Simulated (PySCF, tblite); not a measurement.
**C₄H₈BF₂NO: geometry, infrared bands and NMR shifts**

Aim: predict the infrared bands and NMR shifts of C₄H₈BF₂NO (`CC(=O)NCCB(F)F`).

The runs use tblite 0.8.0 and PySCF 2.14.0, with density-fitted response routines of our own; the level of theory stands in each step. All values are computed, except where a source is named. Atoms count from 0, in the outputs and in this text.

### Step 1. The molecule as given

17 atoms, charge 0, multiplicity 1; geometry from: force field or distance geometry start.

Bonds of the start (Å): C0–C1 1.51, C1–O2 1.26, C1–N3 1.42, N3–C4 1.46, C4–C5 1.50, C5–B6 1.57, B6–F7 1.44, B6–F8 1.46, C0–H9 1.10, C0–H10 1.10, C0–H11 1.13, N3–H12 1.06, C4–H13 1.11, C4–H14 1.13, C5–H15 1.12, C5–H16 1.11.

### Step 2. Geometry optimisation with GFN2-xTB

The job: settings as JSON, then the geometry in Å.

```
{"job": {"kind": "relax", "xc": "GFN2-xTB", "basis": "xTB"}, "charge": 0, "multiplicity": 1}
C      3.079500    -0.259700     0.202900
C      1.824500     0.304900    -0.430400
O      1.887600     0.997300    -1.481100
N      0.561300     0.060800     0.162200
C     -0.648700     0.606300    -0.447900
C     -1.788000     0.155200     0.419600
B     -3.204100     0.633500    -0.050200
F     -3.510300     1.158700    -1.355200
F     -4.099200     1.057400     1.026900
H      3.910900     0.278600    -0.276200
H      3.140800    -1.351200     0.111800
H      3.109500     0.075400     1.281900
H      0.476300    -0.514600     1.052300
H     -0.579000     1.700700    -0.597400
H     -0.735500     0.182900    -1.489400
H     -1.829700    -0.967100     0.413500
H     -1.603000     0.542400     1.446800
```

Run with:

```
OMP_NUM_THREADS=1 python probes_run.py task.json out
```

One launch serves the whole session: the jobs run in the order shown.

Standard output:

```text
step      E/eV     max force
  0    -827.07599    3.891
  1    -827.77785    3.134
  2    -827.97599    2.883
  3    -828.11589    1.010
  4    -828.16641    0.514
  5    -828.19783    0.458
  6    -828.20965    0.284
  7    -828.22166    0.252
  8    -828.23003    0.224
  9    -828.23811    0.183
 10    -828.24550    0.212
 11    -828.25249    0.208
 12    -828.25733    0.162
 13    -828.26008    0.110
 14    -828.26181    0.115
 15    -828.26329    0.106
 16    -828.26445    0.091
 17    -828.26523    0.063
 18    -828.26584    0.077
 19    -828.26645    0.064
 20    -828.26711    0.067
 21    -828.26772    0.062
 22    -828.26822    0.059
 23    -828.26868    0.060
 24    -828.26918    0.060
 25    -828.26972    0.061
 26    -828.27023    0.050
 27    -828.27066    0.047
 28    -828.27103    0.052
 29    -828.27135    0.049
 30    -828.27162    0.036
 31    -828.27183    0.040
 32    -828.27201    0.031
 33    -828.27217    0.026
 34    -828.27234    0.035
 35    -828.27255    0.035
 36    -828.27280    0.037
 37    -828.27311    0.055
 38    -828.27350    0.063
 39    -828.27398    0.056
 40    -828.27456    0.067
 41    -828.27526    0.071
 42    -828.27619    0.087
 43    -828.27744    0.107
 44    -828.27902    0.101
 45    -828.28074    0.118
 46    -828.28238    0.117
 47    -828.28380    0.117
 48    -828.28298    0.299
 49    -828.28615    0.101
 50    -828.28715    0.083
 51    -828.28890    0.091
 52    -828.28931    0.084
 53    -828.29081    0.070
 54    -828.29176    0.071
 55    -828.29244    0.067
 56    -828.29287    0.058
 57    -828.29344    0.059
 58    -828.29407    0.069
 59    -828.29471    0.055
 60    -828.29512    0.060
 61    -828.29556    0.059
 62    -828.29613    0.071
 63    -828.29706    0.085
 64    -828.29818    0.088
 65    -828.29932    0.115
 66    -828.30019    0.142
 67    -828.30168    0.092
 68    -828.30319    0.071
 69    -828.30412    0.076
 70    -828.30490    0.065
 71    -828.30557    0.071
 72    -828.30651    0.075
 73    -828.30742    0.119
 74    -828.30830    0.139
 75    -828.30921    0.087
 76    -828.31058    0.081
 77    -828.31177    0.070
 78    -828.31310    0.071
 79    -828.31415    0.089
 80    -828.31508    0.092
 81    -828.31626    0.123
 82    -828.31815    0.137
 83    -828.32138    0.152
 84    -828.32427    0.117
 85    -828.32688    0.139
 86    -828.32853    0.137
 87    -828.33047    0.105
 88    -828.33330    0.094
 89    -828.33494    0.101
 90    -828.33636    0.091
 91    -828.33782    0.089
 92    -828.33894    0.108
 93    -828.34004    0.105
 94    -828.34156    0.117
 95    -828.34312    0.090
 96    -828.34425    0.095
 97    -828.34492    0.096
 98    -828.34534    0.070
 99    -828.34577    0.076
100    -828.34633    0.077
101    -828.34690    0.071
102    -828.34743    0.063
103    -828.34807    0.057
104    -828.34870    0.056
105    -828.34919    0.070
106    -828.34963    0.071
107    -828.35005    0.102
108    -828.35060    0.071
109    -828.35120    0.085
110    -828.35177    0.057
111    -828.35210    0.054
112    -828.35242    0.046
113    -828.35279    0.055
114    -828.35322    0.056
115    -828.35360    0.057
116    -828.35400    0.048
117    -828.35419    0.052
118    -828.35430    0.060
119    -828.35442    0.059
120    -828.35455    0.043
121    -828.35471    0.040
122    -828.35488    0.028
123    -828.35502    0.029
124    -828.35516    0.027
125    -828.35531    0.034
126    -828.35547    0.027
127    -828.35564    0.027
128    -828.35583    0.027
129    -828.35607    0.040
130    -828.35636    0.046
131    -828.35665    0.051
132    -828.35692    0.053
133    -828.35721    0.054
134    -828.35759    0.046
135    -828.35804    0.043
136    -828.35849    0.046
137    -828.35883    0.036
138    -828.35900    0.031
139    -828.35909    0.032
140    -828.35918    0.021
141    -828.35923    0.015
142    -828.35927    0.015
143    -828.35933    0.015
144    -828.35939    0.021
145    -828.35945    0.016
146    -828.35952    0.019
147    -828.35959    0.021
148    -828.35969    0.020
149    -828.35978    0.020
150    -828.35987    0.018
151    -828.35994    0.018
152    -828.35998    0.019
153    -828.36001    0.017
154    -828.36004    0.015
155    -828.36009    0.020
156    -828.36015    0.025
157    -828.36025    0.037
158    -828.36044    0.034
159    -828.36077    0.045
160    -828.36130    0.066
161    -828.36192    0.072
162    -828.36233    0.109
163    -828.36248    0.077
164    -828.36311    0.049
165    -828.36326    0.067
166    -828.36347    0.052
167    -828.36369    0.027
168    -828.36380    0.024
169    -828.36390    0.014
170    -828.36389    0.043
171    -828.36397    0.016
172    -828.36400    0.012
173    -828.36410    0.015
174    -828.36415    0.018
175    -828.36419    0.012
176    -828.36421    0.013
177    -828.36423    0.009
```

The steps of the relaxation: (not every step is listed)

| step | energy from step 0 (eV) | largest force (eV/Å) |
| --- | --- | --- |
| 0 | 0.0000 | 3.8910 |
| 1 | -0.7019 | 3.1337 |
| 2 | -0.9000 | 2.8830 |
| 3 | -1.0399 | 1.0102 |
| 4 | -1.0904 | 0.5138 |
| 5 | -1.1218 | 0.4577 |
| 6 | -1.1337 | 0.2836 |
| 7 | -1.1457 | 0.2515 |
| 8 | -1.1540 | 0.2242 |
| 24 | -1.1932 | 0.0600 |
| 40 | -1.1986 | 0.0671 |
| 56 | -1.2169 | 0.0577 |
| 72 | -1.2305 | 0.0751 |
| 88 | -1.2573 | 0.0945 |
| 104 | -1.2727 | 0.0562 |
| 120 | -1.2786 | 0.0429 |
| 136 | -1.2825 | 0.0457 |
| 152 | -1.2840 | 0.0187 |
| 168 | -1.2878 | 0.0242 |
| 172 | -1.2880 | 0.0122 |
| 173 | -1.2881 | 0.0150 |
| 174 | -1.2882 | 0.0176 |
| 175 | -1.2882 | 0.0121 |
| 176 | -1.2882 | 0.0130 |
| 177 | -1.2882 | 0.0085 |

Distances of close pairs at the start and the end, largest changes first:

| bond | before (Å) | after (Å) | change (Å) |
| --- | --- | --- | --- |
| B6–F8 | 1.463 | 1.317 | -0.146 |
| B6–F7 | 1.440 | 1.316 | -0.124 |
| C1–N3 | 1.416 | 1.357 | -0.059 |
| N3–H12 | 1.063 | 1.007 | -0.056 |
| C1–O2 | 1.260 | 1.210 | -0.050 |
| C0–H11 | 1.130 | 1.088 | -0.042 |
| C4–C5 | 1.501 | 1.536 | +0.035 |
| C4–H14 | 1.128 | 1.093 | -0.035 |

The final coordinates are the input of the step that follows.

### Step 3. Harmonic vibrations with GFN2-xTB

The job: settings as JSON, then the geometry in Å.

```
{"job": {"kind": "ir", "xc": "GFN2-xTB", "basis": "xTB"}, "charge": 0, "multiplicity": 1}
C      2.939560    -0.134882     0.320985
C      1.693258     0.541950    -0.211698
O      1.649681     1.701336    -0.556464
N      0.619585    -0.285024    -0.282811
C     -0.683205     0.170886    -0.706727
C     -1.618167     0.426978     0.484855
B     -3.067815     0.905661     0.085929
F     -3.492046     0.996043    -1.156213
F     -3.974069     1.228114     0.985934
H      3.769102     0.564717     0.284985
H      3.179590    -1.009460    -0.279345
H      2.781652    -0.448161     1.350980
H      0.693173    -1.221290     0.081284
H     -0.523803     1.101166    -1.255382
H     -1.123662    -0.568357    -1.380829
H     -1.693363    -0.482595     1.088923
H     -1.156468     1.174409     1.135683
```

Standard output:

```text
mode    cm-1     km/mol
  1      24.6      4.92
  2      33.2      3.86
  3      61.3      3.30
  4      66.9      2.51
  5      85.3      0.18
  6     137.6      4.98
  7     252.2      6.54
  8     290.8      3.10
  9     379.7      1.26
 10     403.2     23.49
 11     423.5     35.74
 12     444.0     92.74
 13     503.0      9.77
 14     584.3      0.08
 15     621.3      3.63
 16     746.2     88.09
 17     781.1      3.29
 18     883.3      8.93
 19     969.9     21.50
 20     986.0     12.14
 21    1002.2     25.42
 22    1053.7      6.76
 23    1108.5     14.86
 24    1146.3     24.22
 25    1200.0    120.32
 26    1225.1     28.64
 27    1254.1     81.51
 28    1280.5    435.11
 29    1291.1    322.31
 30    1342.5     82.67
 31    1371.8     19.32
 32    1424.2    213.51
 33    1445.7      6.64
 34    1449.2      6.87
 35    1459.2      4.17
 36    1471.2     10.04
 37    1757.2    482.60
 38    2947.5     13.13
 39    2960.3     33.23
 40    2980.2     16.28
 41    2998.8      7.46
 42    3025.2     16.77
 43    3031.2     13.35
 44    3069.9      7.27
 45    3461.4      3.36
```

The strongest bands and the atoms that carry them (share of the mass-weighted mode):

| cm⁻¹ | km/mol | atoms |
| --- | --- | --- |
| 444 | 92.7 | H12 68 %, N3 13 % |
| 746 | 88.1 | H16 20 %, H15 19 %, B6 15 %, C5 15 % |
| 1200 | 120.3 | H16 20 %, B6 16 %, H12 12 %, C1 11 % |
| 1280 | 435.1 | B6 62 %, F7 18 %, C5 11 % |
| 1291 | 322.3 | B6 50 %, H14 12 %, F8 11 % |
| 1342 | 82.7 | H14 27 %, H13 23 %, C4 15 %, C5 11 % |
| 1424 | 213.5 | N3 39 %, H12 24 %, C1 20 % |
| 1757 | 482.6 | C1 64 %, O2 33 % |

### Step 4. NMR shieldings: PBE0/pcSseg-1

Settings changed since step 3:

```diff
@@ -1,2 +1,2 @@
-{"job": {"kind": "ir", "xc": "GFN2-xTB", "basis": "xTB"}, "charge": 0, "multiplicity": 1}
+{"job": {"kind": "nmr", "xc": "PBE0", "basis": "pcSseg-1"}, "charge": 0, "multiplicity": 1}
 C      2.939560    -0.134882     0.320985
```

With the program's defaults for keys left out, this is: GIAO PBE0/pcSseg-1 NMR shielding, non-relativistic, gas phase.

Standard output:

```text
coarse grid: 14712 points
cycle   1  E = -511.0414583844  dE =  1.259e+00  |g| = 1.019e+00  |ddm| = 3.573e+00
cycle   2  E = -510.5352860568  dE =  5.062e-01  |g| = 1.923e+00  |ddm| = 2.581e+00
cycle   3  E = -511.2178796538  dE = -6.826e-01  |g| = 3.079e-01  |ddm| = 2.050e+00
cycle   4  E = -511.2356015977  dE = -1.772e-02  |g| = 7.950e-02  |ddm| = 2.484e-01
cycle   5  E = -511.2365133825  dE = -9.118e-04  |g| = 2.483e-02  |ddm| = 5.577e-02
cycle   6  E = -511.2366421898  dE = -1.288e-04  |g| = 5.504e-03  |ddm| = 1.896e-02
cycle   7  E = -511.2366482099  dE = -6.020e-06  |g| = 1.457e-03  |ddm| = 4.460e-03
final grid: 144424 points
cycle   8  E = -511.3071769505  dE = -5.533e-05  |g| = 1.310e-02  |ddm| = 2.580e-02
cycle   9  E = -511.3070987663  dE =  7.818e-05  |g| = 2.422e-02  |ddm| = 2.572e-02
cycle  10  E = -511.3072094121  dE = -1.106e-04  |g| = 2.651e-03  |ddm| = 1.856e-02
cycle  11  E = -511.3072108661  dE = -1.454e-06  |g| = 2.300e-04  |ddm| = 2.045e-03
cycle  12  E = -511.3072108746  dE = -8.454e-09  |g| = 1.250e-04  |ddm| = 2.690e-04
cycle  13  E = -511.3072108775  dE = -2.947e-09  |g| = 3.095e-05  |ddm| = 1.001e-04
cycle  14  E = -511.3072108777  dE = -1.959e-10  |g| = 7.711e-06  |ddm| = 2.864e-05
converged SCF energy = -511.3072108777

GIAO shielding tensors (ppm)
atom      isotropic    diamagn.    paramagn.     s11        s22        s33       span
  0 C      162.671     250.361     -87.689    135.673    156.811    195.530     59.857
  1 C       18.335     246.671    -228.336    -73.076     31.419     96.661    169.738
  2 O      -84.394     402.924    -487.318   -408.577   -188.536    343.930    752.506
  3 N      130.261     331.668    -201.407     30.466    149.898    210.418    179.952
  4 C      151.085     247.446     -96.361    119.529    159.266    174.459     54.930
  5 C      167.263     255.339     -88.076    147.177    162.600    192.012     44.835
  6 B       72.305     192.580    -120.274     45.091     80.900     90.926     45.835
  7 F      240.436     468.548    -228.112     51.865    292.244    377.198    325.333
  8 F      236.731     464.326    -227.594     57.188    293.148    359.857    302.669
  9 H       29.903      27.172       2.730     25.930     28.125     35.652      9.723
 10 H       29.792      28.838       0.954     25.920     29.149     34.308      8.388
 11 H       29.833      29.878      -0.045     26.098     29.285     34.117      8.019
 12 H       27.269      37.901     -10.632     21.487     29.226     31.093      9.605
 13 H       27.306      32.611      -5.305     22.376     28.697     30.845      8.469
 14 H       29.033      32.128      -3.095     22.403     29.841     34.856     12.453
 15 H       30.750      32.550      -1.800     26.344     30.486     35.419      9.075
 16 H       30.309      32.672      -2.363     25.975     30.499     34.454      8.479
```

Wall time 64 s (1 thread of Arm Neoverse N1, shared host); peak memory 0.84 GiB.

Shifts follow as δ = σ(reference) − σ, with reference shieldings (ppm) from runs at the same level and on the same kind of geometry: ¹H TMS 31.72, ¹³C TMS 186.9, ¹⁹F CFCl3 170.9, ¹⁵N NH3 267.7, ¹⁷O H2O 336.1, ¹¹B BF3·OEt2 100.1. The references are single molecules in the gas phase, so shifts against H2O, NH3, PH3, H3PO4 or CFCl3 are not on the usual liquid scales and can be off by tens of ppm. Atoms listed in one row are averaged.

| atoms | environment | σ (ppm) | δ (ppm) | δ scaled to CDCl3 |
| --- | --- | --- | --- | --- |
| C1 | amide carbonyl carbon | 18.3 | 168.6 | 162.6 |
| C4 | sp3 CH2 bonded to N | 151.1 | 35.8 | 33.1 |
| C0 | methyl carbon α to a carbonyl | 162.7 | 24.3 | 21.8 |
| C5 | sp3 CH2 bonded to B | 167.3 | 19.7 | 17.3 |
| H12 | hydrogen on an amide-type nitrogen | 27.27 | 4.45 | – |
| H13, H14 | hydrogen on an sp3 CH2 bonded to N | 28.17 | 3.55 | 3.45 |
| H9, H10, H11 | hydrogen on a methyl carbon α to a carbonyl | 29.84 | 1.87 | 1.87 |
| H15, H16 | hydrogen on an sp3 CH2 bonded to B | 30.53 | 1.19 | 1.22 |
| O2 | amide-type carbonyl oxygen | -84.4 | 420.5 | – |
| N3 | amide-type nitrogen | 130.3 | 137.5 | – |
| B6 | boron bonded to C, 2 F | 72.3 | 27.8 | – |
| F7, F8 | fluorine bonded to B | 238.6 | -67.6 | – |

The scaled column applies a straight-line fit of computed shieldings to shifts measured in CDCl3, and one for carbons that bear F (root-mean-square error 0.16 ppm for H, 1.9 ppm for C).

The run also stored atomic charges by several schemes (e):

| atoms | Mulliken | IAO | Hirshfeld | ESP fit |
| --- | --- | --- | --- | --- |
| C0 | -0.27 | -0.48 | -0.13 | -0.66 |
| C1 | 0.36 | 0.44 | 0.18 | 0.81 |
| O2 | -0.43 | -0.50 | -0.29 | -0.56 |
| N3 | -0.52 | -0.35 | -0.11 | -0.80 |
| C4 | 0.00 | -0.15 | -0.02 | 0.48 |
| C5 | -0.50 | -0.47 | -0.15 | -0.54 |
| B6 | 0.76 | 0.74 | 0.33 | 0.83 |
| F7, F8 | -0.28 | -0.31 | -0.14 | -0.33 |

Mayer bond orders: C0–C1 0.99, C1–O2 1.92, C1–N3 1.14, N3–C4 0.92, C4–C5 1.02, C5–B6 0.98, B6–F7 1.12, B6–F8 1.13.

The fields below are evaluated on a grid from the run's orbitals.

Frontier orbitals at PBE0/pcSseg-1, with the share of their density that lies nearest to each atom:

| orbital | energy (eV) | lies on |
| --- | --- | --- |
| HOMO | -7.38 | O2 64 %; N3 14 %; C0 6 % |
| LUMO | 0.21 | B6 54 %; F7, F8 about 12 % each; H15 8 % |

ELF in a plane through or near 6 of the atoms.

Ten even steps from ' ' (0.00) to '@' (1.00):
```
                                                        
                                                        
                                                        
              ::--                                      
            ::%%@@==            ....      ....          
            ##@@@@@@          ..==++::    ====--        
          ..%%@@@@%%    ..    ::****--  ..####**::      
          ..++@@@@**    ==::  --**==++----##%%##--      
          ::==--==++::--##**  ==..++%%**..####**--      
        ::++**====%%++##%%##::**++--@@::@@::::..        
        ::++##----@@--**##**==**%%**%%::..--..          
        ..--====++##::++++==++==++::::--####**::        
            ......==++==....%%@@##..  ++%%++%%++        
                  ::--::  ..@@@@@@..  ++%%%%##==        
                    ..      @@@@%%    --****==::        
                            **%%==      ::....          
                            ..::                        
                                                        
                                                        
                                                        
```
The map spans 13.3 Å across and 8.0 Å up, centred on the molecule. Atoms in the plane (x, y in Å): C0 (-3.0, 0.2), C5 (1.6, 0.5), B6 (3.1, 0.1), F7 (3.6, -1.1), H11 (-2.9, 1.3), H13 (0.7, -1.4).

On the surface of density 0.002 e/bohr³ the electrostatic potential runs from -1.94 V near O2 to 2.12 V near H12.

### Step 5. What came out

| quantity | value |
| --- | --- |
| strongest single infrared mode (GFN2-xTB) | 1757 cm⁻¹, 483 km/mol |
| zero-point energy (GFN2-xTB) | 79.2 kcal/mol |
| ¹³C shifts against TMS (PBE0/pcSseg-1) | 168.6, 35.8, 24.3, 19.7 ppm |
| ¹H shifts against TMS (PBE0/pcSseg-1, means over atoms taken as alike) | 4.45, 3.55, 1.87, 1.19 ppm |
| ¹⁷O shifts against H2O (PBE0/pcSseg-1) | 420.5 ppm |
| ¹⁵N shifts against NH3 (PBE0/pcSseg-1) | 137.5 ppm |
| ¹¹B shifts against BF3·OEt2 (PBE0/pcSseg-1) | 27.8 ppm |
| ¹⁹F shifts against CFCl3 (PBE0/pcSseg-1, means over atoms taken as alike) | -67.6 ppm |
| surface potential, least and greatest | -1.94 V and 2.12 V |

The optimisation took 177 steps and gained 1.288 eV; among the close pairs (by a distance rule), B6–F8 changed most, from 1.463 to 1.317 Å. All 45 modes are real, so the xTB geometry is a minimum. The strongest single mode, at 1757 cm⁻¹, moves mainly C1 and O2. Unscaled tight-binding wavenumbers are off by several per cent, some by more. Its intensities can rank the bands wrongly. C1 (amide carbonyl carbon) lies farthest downfield among carbon, at 168.6 ppm; it is a carbonyl in resonance with an O or N lone pair, the region of acids, esters and amides. At PBE0/pcSseg-1: Shielding is most anisotropic at O2 (span 753 ppm, paramagnetic term -487 ppm).
